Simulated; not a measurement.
# CrO2 (AuTe2 type): one cell under locks on the spin (series 2), part 3 of 4

Task: run CrO2 (AuTe2 type) at one cell with the spin set up in several ways. Cell and atoms stay fixed. This structure was made by substitution into a known type, so it needn't be the compound's stable form.

DFT LDA+U (U_eff = 4 eV on Cr d), plane waves, PAW. The steps go on from the part before.

### Step 4. Site moments held (series factor 0.95; the input gives the size)

The input, input.yaml:

```yaml
crystal:
  lattice:
    - [2.45543417, -1.50522999, 0.0]
    - [2.45543417, 1.50522999, 0.0]
    - [-0.00241741, 0.0, 3.46267708]
  atoms:
    - { symbol: Cr, position: [0.0, 0.0, 0.0], spin: 2.0 }
    - { symbol: O, position: [0.6879, 0.6879, 0.2889] }
    - { symbol: O, position: [0.3121, 0.3121, 0.7111] }
basis:
  ecutwfc: 420
  ecutrho_ratio: 4
kpoints:
  mp_grid: { grid: [7, 7, 6] }
hamiltonian:
  xc: lda
  hubbard:
    sites:
      - { site: 0, l: d, u_eff: 4.0, starting_ns: [{ spin: up, occupation_matrix: s0up }, { spin: down, occupation_matrix: s0down }] }
    occupation_matrices:
      s0up:
        matrix:
          - [0.36097, -0.28405, 0.0, 0.35634, 0.0]
          - [-0.28405, 0.25663, 0.0, -0.29685, 0.0]
          - [0.0, 0.0, 0.38625, 0.0, 0.46238]
          - [0.35634, -0.29685, 0.0, 0.3924, 0.0]
          - [0.0, 0.0, 0.46238, 0.0, 0.60375]
      s0down:
        matrix:
          - [0.02, 0.0, 0.0, 0.0, 0.0]
          - [0.0, 0.02, 0.0, 0.0, 0.0]
          - [0.0, 0.0, 0.02, 0.0, 0.0]
          - [0.0, 0.0, 0.0, 0.02, 0.0]
          - [0.0, 0.0, 0.0, 0.0, 0.02]
    ns_hold: { iters: 8 }
scf:
  occupations: { method: gaussian, width: 0.05 }
  lower_state_search: "off"
  max_iter: 150
output:
  forces: true
  stress: true
  eigenvalues: true
  populations: true
  hubbard: { sites: [{ site: 0, l: d }] }
magnetization:
  spin_polarized: true
  spin_locking: { lock_spins: true }
```

The typed matrices are held for 8 cycles. The lock stays on to the end, so the result is a constrained state unless its moments die out.

On the command line:

```sh
dft run input.yaml --threads 2 --pin off --max-ram 3072MiB --backend cpu --events-out ev --progress --plain --runs-dir out
```

What it wrote:

```text
Warning: output.stress: scf.convergence.dr2_threshold = 1e-7 eV (the SCF's general default) is looser than the 3e-10 eV advised for a printed stress (1e-10 eV for each atom of the cell: 3). What an SCF threshold leaves in a stress goes as its square root, and in the free energy as the threshold itself, and one threshold admits the most on a small cell: of the crystals measured, under no hybrid functional and no lock of the moments, on runs that ended without the residual-converged pass, on stresses that held no estimate of that error, the worst erred by over 100 MPa in a component at 1e-7 eV an atom and by under 5 at 1e-10. Set scf.convergence.dr2_threshold to 3e-10 eV or tighter. The threshold is an SCF's pass mark: one that does not reach it within its budget of iterations ends unconverged, or closes short of it on a stop that the run arms, and scf.convergence.dr2_threshold's page says what that costs each kind of run
Warning: output.stress: the lock of the moments that magnetization.spin_locking holds to the close lets an SCF meet its threshold on dr2 anywhere within the lock's freeze window, and the stress can move with the moments there: no threshold on dr2 bounds that. The window is the square root of the freeze energy over magnetization.spin_locking.lambda. Set magnetization.spin_locking.freeze_energy_tol to 1e-7 of magnetization.spin_locking.lambda or tighter (1e-7 eV at magnetization.spin_locking.lambda's default), and hold the SCF's own gates tight with it: the threshold on dr2 and, on a non-collinear run, whose gate on the magnetisation can be let go, scf.convergence.magnetization_residual_energy_tol, under 2e-7 eV over the cell's volume in cubic angstroms (a run under these bars is not thereby shown to hold its stress)
Warning: RAYON_NUM_THREADS=2 ignored (pool sized by the plan → 2); use --threads N
Cr: projections on atomic orbitals take those of the free atom [Ne] 3s2 3p6 3d5 4s1, of charge +0.00 (hamiltonian.pseudopotentials.projection_atoms); the dataset's partial waves leave at most 7.0e-7 of an orbital's norm unspanned inside its sphere
O: projections on atomic orbitals take those of the free atom [He] 2s2 2p4, of charge +0.00 (hamiltonian.pseudopotentials.projection_atoms); the dataset's partial waves leave at most 1.9e-8 of an orbital's norm unspanned inside its sphere
Engine: dft, aarch64-unknown-linux-gnu
Pseudopotentials: kind: paw
Pseudopotential: Cr, paw, valence charge 14, recommended cutoff 420 eV (normal), Cr.paw
Pseudopotential: O, paw, valence charge 6, recommended cutoff 420 eV (normal), O.paw
Functional definition: SPW92
  exchange = slater_x
  correlation = pw_c
Crystal: 3 atoms, lattice volume = 25.596 Å³
Basis set: ecut = 420 eV, 511 PW (Γ)
Bands: 18, of which v1, the nominal top of the filled ones, is band 13 counted from 1 (12 counted from 0)
Symmetry: 4 space group operations
Space group: C2/m (ITA 12), of the structure as read, at distance tolerance 2.9e-5 Å
Magnetic group: BNS 12.58 (UNI 65), of the structure as read, at distance tolerance 2.9e-5 Å
k-points: 88 of 294
Non-local potential: Cr, projectors of the file, l = 0: 3, l = 1: 2, l = 2: 3, l = 3: 1
Non-local potential: O, projectors of the file, l = 0: 2, l = 1: 2, l = 2: 1
PAW form: soft (Blöchl's): semilocal exchange-correlation on the pseudo side does not see the compensation charge
PAW frozen core: Cr, regenerated for the run's functional, and the local potential with it (the file was generated under x = pbe(κ = 0.804, μ = 0.2195149727645171), c = pbe(β = 0.06672455060314922))
PAW frozen core: O, regenerated for the run's functional, and the local potential with it (the file was generated under x = pbe(κ = 0.804, μ = 0.2195149727645171), c = pbe(β = 0.06672455060314922))
PAW one-centre angular grid: Cr, 590 points (default); XC on 64 Gauss nodes
PAW one-centre angular grid: O, 110 points (default); XC on 64 Gauss nodes
Initial density: superposition of atomic densities (chi_scale 0.1, normalization cell, long waves kept (reshape's long-wave potential 0.01 eV rms))
Starting moments: Σ|m| = 2 μB on 1 of 3 sites
Initial wavefunctions: pseudopotential atomic-orbital guess
Functional: x = slater, c = lda
SCF iter   1: F=-4424.780502 eV  HF=-4428.279879 eV  |F-HF|=3.50e0  |Δ(HF+E_count)|=         —  Δρ=8.04e-2 (↑7.78e-2 ↓8.04e-2)  dr2=4.66e0  dr2_m=3.05e-1  M=2.000 μB ∫|m|=2.351 μB  β_m=0.30  ethr=3.10e-3  ⟨swp⟩=4.1  Hψ=12449  notcnv=0
preconditioner: auto → none  [insulator: Δε(μ)=0.913 eV  Ē_g=12.307 eV  σ=0.050 eV  W_gap=1.00  n_scr=8 (ndim 8)  ℏωp=31.1 eV  f_vac=0.000  D(μ)=0.00/eV (n_scr^D=0)  ε∞_Penn≈7.4]
SCF iter   2: F=-4419.357211 eV  HF=-4428.567099 eV  |F-HF|=9.21e0  |Δ(HF+E_count)|=   2.87e-1  Δρ=1.52e-1 (↑1.52e-1 ↓5.42e-2)  dr2=9.54e0  dr2_m=8.68e-1  M=2.420 μB ∫|m|=3.107 μB  β_m=0.21  ethr=3.10e-3  ⟨swp⟩=2.8  Hψ=7747  notcnv=0  defer=88
SCF iter   3: F=-4427.365633 eV  HF=-4427.690109 eV  |F-HF|=3.24e-1  |Δ(HF+E_count)|=   8.77e-1  Δρ=4.07e-2 (↑4.07e-2 ↓4.04e-2)  dr2=7.37e-1  dr2_m=1.54e-1  M=2.005 μB ∫|m|=2.503 μB  β_m=0.16  ethr=3.10e-3  ⟨swp⟩=3.1  Hψ=6531  notcnv=0  defer=89
SCF iter   4: F=-4427.676357 eV  HF=-4427.642340 eV  |F-HF|=3.40e-2  |Δ(HF+E_count)|=   4.78e-2  Δρ=2.87e-2 (↑2.87e-2 ↓1.77e-2)  dr2=7.51e-2  dr2_m=8.80e-2  M=2.007 μB ∫|m|=2.665 μB  β_m=0.32  ethr=2.83e-3  ⟨swp⟩=2.0  Hψ=4891  notcnv=0  defer=88
SCF iter   5: F=-4427.648355 eV  HF=-4427.648051 eV  |F-HF|=3.04e-4  |Δ(HF+E_count)|=   5.71e-3  Δρ=3.72e-3 (↑3.72e-3 ↓2.80e-3)  dr2=1.42e-3  dr2_m=1.81e-3  M=2.007 μB ∫|m|=2.649 μB  β_m=0.36  ethr=2.89e-4  ⟨swp⟩=2.6  Hψ=6338  notcnv=0  defer=88
SCF iter   6: F=-4427.643535 eV  HF=-4427.644678 eV  |F-HF|=1.14e-3  |Δ(HF+E_count)|=   3.37e-3  Δρ=1.85e-3 (↑1.85e-3 ↓1.28e-3)  dr2=1.27e-3  dr2_m=2.23e-4  M=2.007 μB ∫|m|=2.645 μB  β_m=0.51  ethr=5.46e-6  ⟨swp⟩=2.3  Hψ=5588  notcnv=0  defer=88
SCF iter   7: F=-4427.642994 eV  HF=-4427.644072 eV  |F-HF|=1.08e-3  |Δ(HF+E_count)|=   6.06e-4  Δρ=1.90e-3 (↑1.90e-3 ↓4.35e-4)  dr2=1.23e-3  dr2_m=1.59e-4  M=2.006 μB ∫|m|=2.626 μB  β_m=0.63  ethr=4.87e-6  ⟨swp⟩=2.3  Hψ=5306  notcnv=0  defer=88
SCF iter   8: F=-4427.644095 eV  HF=-4427.644460 eV  |F-HF|=3.66e-4  |Δ(HF+E_count)|=   3.88e-4  Δρ=1.00e-3 (↑1.00e-3 ↓2.76e-4)  dr2=3.97e-4  dr2_m=3.66e-5  M=2.006 μB ∫|m|=2.629 μB  β_m=0.74  ethr=4.71e-6  ⟨swp⟩=1.0  Hψ=3088  notcnv=0  defer=88
SCF iter   9: F=-4427.644646 eV  HF=-4427.644652 eV  |F-HF|=5.94e-6  |Δ(HF+E_count)|=   1.92e-4  Δρ=1.24e-4 (↑1.24e-4 ↓6.76e-5)  dr2=6.60e-6  dr2_m=7.00e-7  M=2.007 μB ∫|m|=2.632 μB  β_m=0.74  ethr=1.53e-6  ⟨swp⟩=1.0  Hψ=3080  notcnv=0  defer=88
Mixer restart at iter 9: flushing history
[... 15 lines left out ...]
Constraint outer step 1 at iter 24: max|Δm| = 6.05e-2 μB  λ_eff = 1.000 eV/μB²  [c0 t0: gradient δμ = +1.210e-1 eV/μB]
[... 7 lines left out ...]
Constraint outer step 2 at iter 30: max|Δm| = 3.29e-2 μB  λ_eff = 1.000 eV/μB²  [c0 t0: secant δμ = +1.447e-1 eV/μB]
Mixer restart at iter 30: flushing history
SCF iter  31: F=-4429.147618 eV  HF=-4429.150637 eV  |F-HF|=3.02e-3  |Δ(HF+E_count)|=         —  Δρ=6.23e-3 (↑6.23e-3 ↓2.05e-3)  dr2=4.71e-3  dr2_m=3.98e-3  M=2.001 μB ∫|m|=3.155 μB  β_m=0.59  ethr=5.60e-9  ⟨swp⟩=3.9  Hψ=9090  notcnv=0  defer=4
SCF iter  32: F=-4429.092313 eV  HF=-4429.150157 eV  |F-HF|=5.78e-2  |Δ(HF+E_count)|=   4.81e-4  Δρ=9.09e-3 (↑9.09e-3 ↓6.07e-3)  dr2=6.08e-2  dr2_m=7.72e-4  M=2.007 μB ∫|m|=3.207 μB  β_m=0.29  ethr=1.81e-5  ⟨swp⟩=2.0  Hψ=6221  notcnv=0  defer=8  recentre
SCF iter  33: F=-4429.143321 eV  HF=-4429.146794 eV  |F-HF|=3.47e-3  |Δ(HF+E_count)|=   3.36e-3  Δρ=4.93e-3 (↑4.93e-3 ↓8.74e-4)  dr2=4.49e-3  dr2_m=1.95e-3  M=2.002 μB ∫|m|=3.153 μB  β_m=0.20  ethr=1.81e-5  ⟨swp⟩=2.0  Hψ=6564  notcnv=0  defer=21
SCF iter  34: F=-4429.143408 eV  HF=-4429.143259 eV  |F-HF|=1.49e-4  |Δ(HF+E_count)|=   3.54e-3  Δρ=1.20e-3 (↑1.12e-3 ↓1.20e-3)  dr2=1.44e-5  dr2_m=3.07e-4  M=2.004 μB ∫|m|=3.163 μB  β_m=0.50  ethr=1.73e-5  ⟨swp⟩=1.2  Hψ=3464  notcnv=0  defer=27
SCF iter  35: F=-4429.140418 eV  HF=-4429.140421 eV  |F-HF|=3.42e-6  |Δ(HF+E_count)|=   2.84e-3  Δρ=4.12e-4 (↑4.12e-4 ↓9.49e-5)  dr2=3.28e-5  dr2_m=1.12e-5  M=2.005 μB ∫|m|=3.154 μB  β_m=0.67  ethr=5.53e-8  ⟨swp⟩=2.0  Hψ=5418  notcnv=0  defer=48
SCF iter  36: F=-4429.139907 eV  HF=-4429.139903 eV  |F-HF|=4.04e-6  |Δ(HF+E_count)|=   5.18e-4  Δρ=1.65e-4 (↑1.65e-4 ↓1.28e-4)  dr2=5.50e-6  dr2_m=2.77e-6  M=2.005 μB ∫|m|=3.151 μB  β_m=0.83  ethr=5.53e-8  ⟨swp⟩=2.0  Hψ=5353  notcnv=0  defer=49
SCF iter  37: F=-4429.139775 eV  HF=-4429.139776 eV  |F-HF|=1.05e-6  |Δ(HF+E_count)|=   1.27e-4  Δρ=1.11e-4 (↑1.11e-4 ↓4.67e-5)  dr2=2.23e-6  dr2_m=9.42e-7  M=2.005 μB ∫|m|=3.148 μB  β_m=0.90  ethr=2.12e-8  ⟨swp⟩=2.0  Hψ=5312  notcnv=0  defer=49
SCF iter  38: F=-4429.139779 eV  HF=-4429.139780 eV  |F-HF|=9.96e-8  |Δ(HF+E_count)|=   3.32e-6  Δρ=2.43e-5 (↑1.89e-5 ↓2.43e-5)  dr2=2.10e-7  dr2_m=4.20e-8  M=2.005 μB ∫|m|=3.148 μB  β_m=0.84  ethr=8.57e-9  ⟨swp⟩=2.0  Hψ=5353  notcnv=0  defer=49
SCF iter  39: F=-4429.139774 eV  HF=-4429.139774 eV  |F-HF|=9.40e-9  |Δ(HF+E_count)|=   5.30e-6  Δρ=8.72e-6 (↑8.72e-6 ↓3.91e-6)  dr2=9.02e-9  dr2_m=5.37e-9  M=2.005 μB ∫|m|=3.148 μB  ethr=3.85e-10  ⟨swp⟩=3.6  Hψ=11772  notcnv=0
WARN: hamiltonian.hubbard: on 1 of 2 specified blocks the occupation matrix of this SCF's result fails the test of the specified filling. At site 0 ↑ (sites count from 0 in the list of atoms of the cell that this SCF solves) the least filled combination of the orbitals specified full has occupation 0.907, and the fullest combination of the orbitals specified empty has occupation 0.745; the filling counts as kept where the first is at least 0.75 and exceeds the second by more than 0.25. The state of this SCF's result may not hold the specified filling, though these bounds can also misjudge a state that does. This warning does not say which state is lower in energy, or whether the specified filling is a self-consistent state at all; see hamiltonian.hubbard.sites[].starting_ns, Limitations, and scf.initial_density.shell_occupations in the input reference
SCF 1 converged in 39 iterations: F = -4429.139774 eV  dr2 = 9.02e-9
this state was not tested for a lower state beside it, because a magnetisation constraint still acts at the end of the SCF (magnetization_constraint; see scf.lower_state_search)
SCF converged after 39 iterations
Magnetization: 2.0048 μB (14.0024 up, 11.9976 down)
Absolute magnetization: 3.1485 μB (∫|ρ↑−ρ↓|, with the PAW one-centre terms)
Spin contamination: 0.3353 ħ² per cell (⟨S²⟩ above its minimum at these occupations)
Per-site moments (μB) at R_I (Å): [(1.9974523755406202, 0.7552232228279785), (-0.268957306343156, 0.7552232228279786), (-0.2689573063431561, 0.7552232228279785)]
--- Magnetisation constraints (ε_frz = 1.0e-4 eV) ---
  site  kind      target   achieved (μB)  |Δ|max (μB)  g (eV/μB)  λ_eff  esc  ok   flags
  0     per_site  +2.0000  +1.9975        2.55e-3      +2.61e-1   1.000  0    yes
Free energy (F): -4429.139774 eV
Harris-Foulkes:  -4429.139774 eV  (|F-HF|=9.40e-9)
Internal energy: -4429.138129 eV  (E = F + TS)
E sigma→0 (E₀):  -4429.138952 eV
Entropy (-TS):   -0.001645 eV (-0.548 meV/atom)
Fermi energy:    12.075338 eV
--- Per-component energies (eV) ---
  E_band       = -201.305502
  E_kinetic    = 689.040280
  E_local      = -1935.110971  (includes V_loc(G=0)·N_el)
  E_nonlocal   = 183.343406
  E_hartree    = 768.278641
  E_xc         = -282.770448
  E_vxc        = -363.181856  (∫ρ·V_xc dr)
  E_hubbard    = 3.014557  (on-site DFT+U / exact-exchange correction)
  E_vhub       = -2.722451  (the Hubbard potential's part of the band-sum identity)
  E_paw        = -1433.282039  (= ΣΔE_a)
  E_vpaw       = -309.758901  (= ΣTr[D̂ρ^β])
  E_aug_tail   = 0.005081  (compensation charges beyond the density's cutoff)
  E_constr_dc  = 0.520642  (∫m·b dr)
  E_ewald      = -2422.215596
  E_core_change = 0.558968  (= ΣΔE_core)
  E_smearing   = -0.001645  (= −TS)
  E_closure    = -0.000008  (closes the sum)
  E_penalty    = -0.000663  (constraint; not in F)
  Σ components = -4429.139774   (vs F -4429.139774, Δ=0.00e0)
--- Specified on-site occupations, and those of the state reported ---
  electrons in the specified blocks: 2.1000 specified, 4.3757 found
  site 0 (l=d) ↑: largest change of an orbital's occupation 0.7250; electrons 2.0000 specified, 3.4645 found; spectral distance 0.9283
  site 0 (l=d) ↓: largest change of an orbital's occupation 0.3012; electrons 0.1000 specified, 0.9112 found; spectral distance 0.4168
--- Forces (eV/Å), atoms counted from 1 ---
  atom   1  Cr    -0.00000000     0.00000000    -0.00000000
  atom   2  O     -1.16052080    -0.00000000    -3.10392968
  atom   3  O      1.16052080     0.00000000     3.10392968
  max |Σ_I F_I| component: 4.44e-16 eV/Å
--- Stress (GPa, compression-positive) ---
        4.460398       0.000000     -16.139884
        0.000000      -6.962586      -0.000000
      -16.139965      -0.000000      21.591843
  P = ⅓ Tr σ = 6.3632 GPa (63.632 kbar)
--- Band table (eV; the first three rows and the last of 176) ---
  k-point 0 ↑: bands = ["-59.9652", "-31.6497", "-31.5710", "-31.4646", "-7.5989", "-3.4527", "5.0059", "6.3963", "6.9393", "10.0590", "10.5106", "11.0146", "11.6256", "12.3665", "12.7014", "14.8302", "15.9749", "20.1704"]
  k-point 1 ↑: bands = ["-59.9662", "-31.6555", "-31.5707", "-31.4643", "-7.3860", "-3.8478", "5.4882", "6.5389", "7.0037", "9.9620", "10.4524", "10.9157", "11.1775", "11.7682", "12.6379", "15.1880", "16.1723", "20.6882"]
  k-point 2 ↑: bands = ["-59.9698", "-31.6665", "-31.5701", "-31.4637", "-6.7828", "-4.7758", "6.6685", "6.8836", "7.1588", "9.8175", "10.2875", "10.3311", "10.4188", "10.6694", "12.6027", "15.7543", "16.5387", "21.8306"]
  k-point 87 ↓: bands = ["-57.8631", "-29.9814", "-29.5942", "-29.4496", "-5.9006", "-4.7830", "6.0926", "6.3657", "7.5377", "9.1300", "10.0426", "10.5270", "15.4034", "15.7537", "15.7749", "16.8378", "17.4007", "23.9890"]
Occupation matrices written to <dir>
--- Löwdin populations: 3 sites ---
  site symbol       q [e]    m [muB]
     0     Cr     12.7613     2.5838
     1      O      6.5561    -0.3050
     2      O      6.5561    -0.3050
  spilling = 0.004868 (of n_electrons = 26.000000)
--- Occupation matrices: 1 shell (run DFT+U table (all-electron-ortho-atomic); ε = 1.14e-2) ---
  Cr0 d_3D: site group C2h (2/m)
  Cr0 d_3D up     Tr n = 3.4645  λ = 0.424 0.431 0.745 0.907 0.958  [2× xz 0.33 Ag(0.50) | z2 0.63 Ag(1.00) | xy 0.61 Bg(1.00) | x2-y2 0.38 Ag(1.00)]
  Cr0 d_3D dn     Tr n = 0.9112  λ = 0.076 0.124 0.132 0.257 0.321  [z2 0.47 Ag(1.00) | 2× z2 0.27 Ag(0.50) | xy 0.52 Bg(1.00) | xz 0.60 Ag(1.00)]
  specified occupation → Cr0 d_3D up: matrix, ‖Δ‖_F = 0.9284, Tr Δ = -1.4645, displaced = 0.8077, d_λ = 0.9283; orbital distance = 0.0164
  specified occupation → Cr0 d_3D dn: matrix, ‖Δ‖_F = 0.4168, Tr Δ = -0.8112, displaced = 0.4056, d_λ = 0.4168; orbital distance = 0.0000
  Tr n, λ and their labels are of the run-group-symmetrised matrices; stabiliser: 4 of 8 elements of G0×{1,Θ} (closed), max defect 2.1e-15 at τ = 2.4e-3
```

It took 9.4 s on 2 threads of Arm Neoverse V2, shared host; peak memory 0.36 GiB.

Result: no gap, pressure 6.4 GPa, moments in spheres Cr 2.00; O -0.27 μB, largest force component 3.10 eV/Å, 4 symmetry operations imposed. The program reports that the typed filling wasn't kept.

The shells' filling, with natural orbitals sorted by occupation:

```tsv
shell	channel	electrons	over 0.8	0.2 to 0.8	under 0.2
Cr 3d (atom 1)	up	3.46	2	3	0
Cr 3d (atom 1)	down	0.91	0	2	3
```

[end of part 3 of 4]
